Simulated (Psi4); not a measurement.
# CH3KO (SMILES C[O][K]) at 4 levels

Aim: a comparison of 4 runs (HF/3-21G, B3LYP/6-31G*, PBE0/6-311G**, r2SCAN/pcseg-3) of CH3KO. 

The calculation is run with Psi4 1.11.

## 1. The structure to begin with

CH3KO: 6 atoms, total charge 0, spin state singlet. SMILES: `C[O][K]`. Geometry: relaxed at PBE0-D4/def2-TZVP.

Bond lengths: C1–O2 1.363 Å, O2–K3 2.227 Å, C1–H4 1.111 Å, C1–H5 1.111 Å, C1–H6 1.111 Å. Angles: C1–O2–K3 180.0°, O2–C1–H4 113.5°, O2–C1–H5 113.5°, O2–C1–H6 113.5°, H4–C1–H5 105.2°, H4–C1–H6 105.2°, H5–C1–H6 105.2°.

## 2. A single-point energy at HF/3-21G (run 1)

ch3ko.inp reads:

```
memory 1600 MB

molecule {
  C     -0.197800     0.538700    -0.152900
  O      0.264100    -0.701400     0.175000
  K      1.019500    -2.726600     0.709800
  H     -1.210700     0.754900     0.249300
  H      0.445400     1.364100     0.220600
  H     -0.278400     0.706200    -1.248300
  symmetry c1
  no_reorient
  no_com
}

set {
  basis 3-21G
  puream true
  e_convergence 1e-09
  d_convergence 1e-08
  scf_type pk
}

e_tot, wfn = energy("scf", return_wfn=True)
oeprop(wfn, "QUADRUPOLE", "MAYER_INDICES", "LOWDIN_CHARGES", title="SCF")
print_variables()
```

Started as:

```
$ psi4 ch3ko.inp ch3ko.out -n 1
```

ch3ko.out:

```text
[...]
  Running in c1 symmetry.
[...]
  Nuclear repulsion =   94.405466818213469
[...]
  Multiplicity = 1
[...]
  Nalpha       = 18
  Nbeta        = 18
[...]
    Number of basis functions: 41
[...]
   @RHF iter   1:  -709.82643856726713   -7.79059e-01   1.33607e-02 DIIS/ADIIS
[...]
   @RHF iter  10:  -709.96064379255824   -3.06954e-12   6.82117e-09 DIIS
[...]
    Orbital Energies [Eh]
    ---------------------
    Doubly Occupied:
       1A   -132.584881     2A    -20.223141     3A    -14.383317
       4A    -11.399315     5A    -11.399315     6A    -11.398372
       7A    -11.106166     8A     -1.716770     9A     -1.134940
      10A     -0.923427    11A     -0.923427    12A     -0.915404
      13A     -0.770304    14A     -0.486324    15A     -0.486317
      16A     -0.412774    17A     -0.248161    18A     -0.248160
[...]
  @RHF Final Energy:  -709.96064379255824
   => Energetics <=
    Nuclear Repulsion Energy =             94.4054668182134691
    One-Electron Energy =               -1167.2111910517342039
    Two-Electron Energy =                 362.8450804409626471
    Total Energy =                       -709.9606437925581304
[...]
 Multipole Moments:
 ------------------------------------------------------------------------------------
     Multipole            Electronic (a.u.)      Nuclear  (a.u.)        Total (a.u.)
 ------------------------------------------------------------------------------------
 L = 1.  Multiply by 2.5417464519 to convert [e a0] to [Debye]
 Dipole X            :        -35.1409879           36.3825191            1.2415313
 Dipole Y            :         93.7262440          -97.0548220           -3.3285781
 Dipole Z            :        -24.0472448           24.9262435            0.8789987
 Magnitude           :                                                    3.6597091
 L = 2.  Multiply by 1.3450342976 to convert [e a0^2] to [Debye ang]
 Quadrupole XX       :        -95.1624261           79.5727751          -15.5896509
 Quadrupole XY       :        189.7706512         -197.9792833           -8.2086321
[...]
```

Run time: 1.1 s. Hardware: 1 thread of Intel Xeon 6975P-C (Granite Rapids), shared host; peak memory 0.2 GiB.

## 3. The energy at B3LYP/6-31G(d) (Cartesian functions) (run 2)

job.in reads:

```
memory 1.6 GB

molecule {
  0 1
  C     -0.197800     0.538700    -0.152900
  O      0.264100    -0.701400     0.175000
  K      1.019500    -2.726600     0.709800
  H     -1.210700     0.754900     0.249300
  H      0.445400     1.364100     0.220600
  H     -0.278400     0.706200    -1.248300
  units angstrom
  symmetry c1
}

set globals {
  basis 6-31G*
  puream false
  e_convergence 1e-09
  d_convergence 1e-08
  scf_type pk
  dft_radial_points 99
  dft_spherical_points 590
}

e_tot, wfn = energy('b3lyp', return_wfn=True)
oeprop(wfn, 'LOWDIN_CHARGES', 'DIPOLE', 'MULLIKEN_CHARGES')
```

Started as:

```
$ psi4 -i job.in -o job.out -n 1
```

job.out:

```text
[...]
  Running in c1 symmetry.
[...]
  Nuclear repulsion =   94.405466818213469
[...]
  Multiplicity = 1
[...]
  Nalpha       = 18
  Nbeta        = 18
[...]
    Number of basis functions: 59
[...]
   @RKS iter   1:  -714.67944293712299   -2.89891e-01   1.45967e-02 DIIS/ADIIS
[...]
   @RKS iter  11:  -715.02583423951660   -2.72848e-12   5.30383e-09 DIIS
[...]
    Orbital Energies [Eh]
    ---------------------
    Doubly Occupied:
       1A   -129.760959     2A    -18.981121     3A    -13.197841
       4A    -10.539660     5A    -10.539660     6A    -10.538683
       7A    -10.134211     8A     -1.367545     9A     -0.843412
      10A     -0.735837    11A     -0.735836    12A     -0.725498
      13A     -0.550779    14A     -0.335604    15A     -0.335596
      16A     -0.293227    17A     -0.132959    18A     -0.132957
[...]
  @RKS Final Energy:  -715.02583423951660
   => Energetics <=
    Nuclear Repulsion Energy =             94.4054668182134691
    One-Electron Energy =               -1171.1259123731281306
    Two-Electron Energy =                 400.9698124635780800
    DFT Exchange-Correlation Energy =     -39.2752011481799030
    Empirical Dispersion Energy =           0.0000000000000000
    VV10 Nonlocal Energy =                  0.0000000000000000
    Total Energy =                       -715.0258342395164846
[...]
 Multipole Moments:
 ------------------------------------------------------------------------------------
     Multipole            Electronic (a.u.)      Nuclear  (a.u.)        Total (a.u.)
 ------------------------------------------------------------------------------------
 L = 1.  Multiply by 2.5417464519 to convert [e a0] to [Debye]
 Dipole X            :          4.1055535           -3.0095132            1.0960403
 Dipole Y            :        -11.0130011            8.0743265           -2.9386747
 Dipole Z            :          2.9096812           -2.1335995            0.7760817
 Magnitude           :                                                    3.2310085
[...]
  Mulliken Charges: (a.u.)
   Center  Symbol    Alpha    Beta     Spin     Total
       1     C     3.06153  3.06153  0.00000 -0.12306
       2     O     4.35835  4.35835  0.00000 -0.71669
       3     K     9.16313  9.16313  0.00000  0.67375
       4     H     0.47233  0.47233  0.00000  0.05534
       5     H     0.47234  0.47234  0.00000  0.05533
       6     H     0.47233  0.47233  0.00000  0.05533
   Total alpha = 18.00000, Total beta = 18.00000, Total charge = -0.00000
  Lowdin Charges: (a.u.)
   Center  Symbol    Alpha    Beta     Spin     Total
[...]
```

Wall time 6.3 s (1 thread of Intel Xeon 6975P-C (Granite Rapids), shared host); peak memory 0.77 GiB.

## 4. Energy and gradient at PBE0/6-311G(d,p) (run 3)

ch3ko.json reads:

```json
{
 "schema_name": "qcschema_input",
 "schema_version": 1,
 "molecule": {
  "schema_name": "qcschema_molecule",
  "schema_version": 2,
  "symbols": ["C", "O", "K", "H", "H", "H"],
  "geometry": [-0.37378783, 1.01799546, -0.28893912, 0.49907667, -1.3254539, 0.33070207, 1.92657578, -5.15252725, 1.3413276, -2.28789142, 1.42655425, 0.47110872, 0.84168402, 2.57777541, 0.41687358, -0.52609975, 1.33452459, -2.35894512],
  "molecular_charge": 0,
  "molecular_multiplicity": 1,
  "fix_symmetry": "c1"
 },
 "driver": "gradient",
 "model": {
  "method": "pbe0",
  "basis": "6-311G**"
 },
 "keywords": {
  "reference": "rks",
  "puream": true,
  "e_convergence": 1e-09,
  "d_convergence": 1e-08,
  "scf_type": "pk",
  "dft_radial_points": 99,
  "dft_spherical_points": 590,
  "scf_properties": ["WIBERG_LOWDIN_INDICES", "LOWDIN_CHARGES", "MAYER_INDICES"]
 }
}
```

Started as:

```
$ psi4 --qcschema ch3ko.json -n 1 --memory 1600MB
```

stdout:

```text
[...]
  Running in c1 symmetry.
[...]
  Nuclear repulsion =   94.405466922714695
[...]
  Multiplicity = 1
[...]
  Nalpha       = 18
  Nbeta        = 18
[...]
    Number of basis functions: 93
[...]
   @RKS iter   1:  -714.44679515341329   -3.71419e-01   9.62543e-03 DIIS/ADIIS
[...]
   @RKS iter  12:  -714.78548176081438    1.13687e-12   8.85094e-10 DIIS
[...]
    Orbital Energies [Eh]
    ---------------------
    Doubly Occupied:
       1A   -129.960233     2A    -19.028759     3A    -13.254145
       4A    -10.571338     5A    -10.571338     6A    -10.570317
       7A    -10.169311     8A     -1.376806     9A     -0.874882
      10A     -0.736185    11A     -0.736185    12A     -0.728863
      13A     -0.571718    14A     -0.351460    15A     -0.351453
      16A     -0.313888    17A     -0.150630    18A     -0.150629
[...]
  @RKS Final Energy:  -714.78548176081438
   => Energetics <=
    Nuclear Repulsion Energy =             94.4054669227146945
    One-Electron Energy =               -1171.5215394497258785
    Two-Electron Energy =                 398.9378783744763268
    DFT Exchange-Correlation Energy =     -36.6072876082794210
    Empirical Dispersion Energy =           0.0000000000000000
    VV10 Nonlocal Energy =                  0.0000000000000000
    Total Energy =                       -714.7854817608143776
[...]
 Multipole Moments:
 ------------------------------------------------------------------------------------
     Multipole            Electronic (a.u.)      Nuclear  (a.u.)        Total (a.u.)
 ------------------------------------------------------------------------------------
 L = 1.  Multiply by 2.5417464519 to convert [e a0] to [Debye]
 Dipole X            :          4.0913225           -3.0095132            1.0818093
 Dipole Y            :        -10.9746935            8.0743265           -2.9003670
 Dipole Z            :          2.8995183           -2.1335995            0.7659188
 Magnitude           :                                                    3.1888982
[...]
  -Total Gradient:
     Atom            X                  Y                   Z
    ------   -----------------  -----------------  -----------------
       1       -0.002332324310     0.006240835619    -0.001660085809
       2       -0.002466454661     0.006614052255    -0.001739874468
       3        0.002775657293    -0.007437616543     0.001963168854
       4        0.002007712393    -0.001517927800    -0.000314816223
       5       -0.000548909396    -0.002462267434    -0.000267624773
       6        0.000564431314    -0.001437330305     0.002019319448
[...]
```

The result, in JSON:

```text
{
 "driver": "gradient",
 "model": {
  "method": "pbe0",
  "basis": "6-311G**"
 },
 "success": true,
 "return_result": [-0.002332324309872876, 0.006240835619149114, -0.0016600858086662715, -0.0024664546607435917, 0.00661405225521608, -0.001739874468104148, 0.0027756572928377566, -0.007437616543123145, 0.001963168854319337, 0.002007712393046146, -0.0015179277998350615, -0.0003148162228913398, -0.000548909396472827, -0.002462267434390847, -0.0002676247732255818, 0.0005644313136559508, -0.0014373303052021003, 0.0020193194484206534],
 "properties": {
  "calcinfo_nbasis": 93,
  "calcinfo_nmo": 93,
  "calcinfo_nalpha": 18,
  "calcinfo_nbeta": 18,
  "calcinfo_natom": 6,
  "nuclear_repulsion_energy": 94.4054669227147,
  "return_energy": -714.7854817608144,
  "return_gradient": [-0.002332324309872876, 0.006240835619149114, -0.0016600858086662715, -0.0024664546607435917, 0.00661405225521608, -0.001739874468104148, 0.0027756572928377566, -0.007437616543123145, 0.001963168854319337, 0.002007712393046146, -0.0015179277998350615, -0.0003148162228913398, -0.000548909396472827, -0.002462267434390847, -0.0002676247732255818, 0.0005644313136559508, -0.0014373303052021003, 0.0020193194484206534],
  "scf_one_electron_energy": -1171.5215394497259,
  "scf_two_electron_energy": 398.9378783744763,
  "scf_xc_energy": -36.60728760827942,
  "scf_dipole_moment": [1.081809282179154, -2.9003670092799947, 0.7659187756341366],
  "scf_total_energy": -714.7854817608144,
  "scf_total_gradient": [-0.002332324309872876, 0.006240835619149114, -0.0016600858086662715, -0.0024664546607435917, 0.00661405225521608, -0.001739874468104148, 0.0027756572928377566, -0.007437616543123145, 0.001963168854319337, 0.002007712393046146, -0.0015179277998350615, -0.0003148162228913398, -0.000548909396472827, -0.002462267434390847, -0.0002676247732255818, 0.0005644313136559508, -0.0014373303052021003, 0.0020193194484206534],
  "scf_iterations": 12
 }
}
```

Wall time 12 s (1 thread of Intel Xeon 6975P-C (Granite Rapids), shared host); peak memory 0.71 GiB.

## 5. The energy at r2SCAN/pcseg-3 (density fitting) (run 4)

calc.inp reads:

```
memory 1600 mb

molecule geom {
  0 1
  C     -0.197800     0.538700    -0.152900
  O      0.264100    -0.701400     0.175000
  K      1.019500    -2.726600     0.709800
  H     -1.210700     0.754900     0.249300
  H      0.445400     1.364100     0.220600
  H     -0.278400     0.706200    -1.248300
}

set {
  reference            rks
  scf_type             df
  dft_radial_points    50
  dft_spherical_points 194
  guess                core
  maxiter              60
}

result, w = energy('r2scan/pcseg-3', return_wfn=True)
```

Started as:

```
$ psi4 calc.inp calc.out -n 1
```

calc.out:

```text
[...]
  Running in c1 symmetry.
[...]
  Nuclear repulsion =   94.405466818213469
[...]
  Multiplicity = 1
[...]
  Nalpha       = 18
  Nbeta        = 18
[...]
    Number of basis functions: 268
[...]
   @DF-RKS iter   1:  -620.78800447495792   -6.20788e+02   3.04302e-02 ADIIS/DIIS
[...]
   @DF-RKS iter  24:  -715.03582205983628   -4.61438e-08   1.53409e-07 DIIS
[...]
    Orbital Energies [Eh]
    ---------------------
    Doubly Occupied:
       1A   -129.377149     2A    -18.805207     3A    -13.068978
       4A    -10.392832     5A    -10.392832     6A    -10.391882
       7A     -9.991223     8A     -1.303719     9A     -0.826271
      10A     -0.684923    11A     -0.684923    12A     -0.676945
      13A     -0.525405    14A     -0.312498    15A     -0.312493
      16A     -0.280208    17A     -0.123342    18A     -0.123340
[...]
  @DF-RKS Final Energy:  -715.03582205983628
   => Energetics <=
    Nuclear Repulsion Energy =             94.4054668182134691
    One-Electron Energy =               -1171.3809209095445567
    Two-Electron Energy =                 410.5359458957245238
    DFT Exchange-Correlation Energy =     -48.5963138642297210
    Empirical Dispersion Energy =           0.0000000000000000
    VV10 Nonlocal Energy =                  0.0000000000000000
    Total Energy =                       -715.0358220598362777
[...]
 Multipole Moments:
 ------------------------------------------------------------------------------------
     Multipole            Electronic (a.u.)      Nuclear  (a.u.)        Total (a.u.)
 ------------------------------------------------------------------------------------
 L = 1.  Multiply by 2.5417464519 to convert [e a0] to [Debye]
 Dipole X            :          4.1307384           -3.0095132            1.1212252
 Dipole Y            :        -11.0802440            8.0743265           -3.0059176
 Dipole Z            :          2.9273792           -2.1335995            0.7937796
 Magnitude           :                                                    3.3049618
[...]
```

It took 24 s on 1 thread of Intel Xeon 6975P-C (Granite Rapids), shared host; peak memory 1.3 GiB.

## 6. Overview of the runs

| run | level | Cartesian functions | integration grid | energy (Eh) | dipole moment (D) | HOMO energy (eV) | LUMO energy (eV) | wall time |
| --- | --- | --- | --- | --- | --- | --- | --- | --- |
| 1 | HF/3-21G | no | – | -709.960644 | 9.30 | -6.75 | -0.20 | 1.1 s |
| 2 | B3LYP/6-31G* (Cartesian functions) | yes | 99 radial × 590 angular | -715.025834 | 8.21 | -3.62 | -1.43 | 6.3 s |
| 3 | PBE0/6-311G** | no | 99 radial × 590 angular | -714.785482 | 8.11 | -4.10 | -1.07 | 12 s |
| 4 | r2SCAN/pcseg-3 (density fitting) | no | 50 radial × 194 angular | -715.035822 | 8.40 | -3.36 | -0.71 | 24 s |

## 7. What came out

```
            quantity          value
 run 4: total energy  -715.03582 Eh
run 4: dipole moment         8.40 D
  run 4: HOMO energy       -3.36 eV
  run 4: LUMO energy       -0.71 eV
run 4: HOMO–LUMO gap        2.65 eV
```

What this shows: The dipole moment (its size) runs from 8.11 D (PBE0/6-311G**) to 9.30 D (HF/3-21G). The two ends differ in method and basis. The HOMO–LUMO gap runs from 2.19 eV (B3LYP/6-31G*) to 6.55 eV (HF/3-21G). Totals of different functionals can't be ranked against each other. All runs together took 44 s, the longest 24 s.
